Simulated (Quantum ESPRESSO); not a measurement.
GdO:

```
Gd O
1.0
     2.80181    0.00000    0.00000
     0.00000    2.80181    0.00000
     0.00000    0.00000    2.80181
Gd O
1 1
Direct
  0.00000 0.00000 0.00000
  0.50000 0.50000 0.50000
```

The cell comes from a database or a generator and needn't be the stable form of this composition.

- Program: Quantum ESPRESSO 7.5
- Task: phonons
- Functional: PBE
- Potentials or basis: JTH 2.0 PBE
- Cutoff: 707 eV
- Density cutoff: 4245 eV
- k mesh: 6 × 6 × 6
- Occupations: cold, width 0.2 eV
- Spin: collinear spin, ferromagnetic start
- Starting moments: [7.0, 0.0] μB
- Target pressure: 5 GPa
- Mixing beta: 0.3
- Most SCF iterations: 120
- SCF threshold: 4e-10 Ry

The cell and the atoms were relaxed first at 5 GPa, to 13.47 Å³/atom (a = 2.998 Å, b = 2.998 Å, c = 2.998 Å, α = 90.00°, β = 90.00°, γ = 90.00°), and the response was taken there.

**Question.** Which optical modes does the crystal have at the zone centre, and which show in infrared and Raman spectra?

**Answer.** The optical modes are T1u. Infrared active: T1u. None is Raman active.

Optical modes at Γ, degenerate ones joined:
```
cm⁻¹  components  symmetry  active in
 250           3       T1u         IR
```

Caveat: the k mesh is coarse (spacing up to 0.37 Å⁻¹), so the values aren't converged; the mesh is thin for the phonons of a metal; the volume moved by over 15 % at a fixed basis, so the end points are rough; the cell is more than 3 GPa from zero pressure, which shifts response properties; a cell with one magnetic atom can't hold antiferromagnetic order, which such compounds often take; without U or exact exchange the f levels are misplaced, which can close gaps and shift moments and volumes.

The PBE phonon run behind this took 7.4 min of wall time on 4 MPI ranks of Arm Neoverse V2. The host was shared with other jobs, which can slow a run.
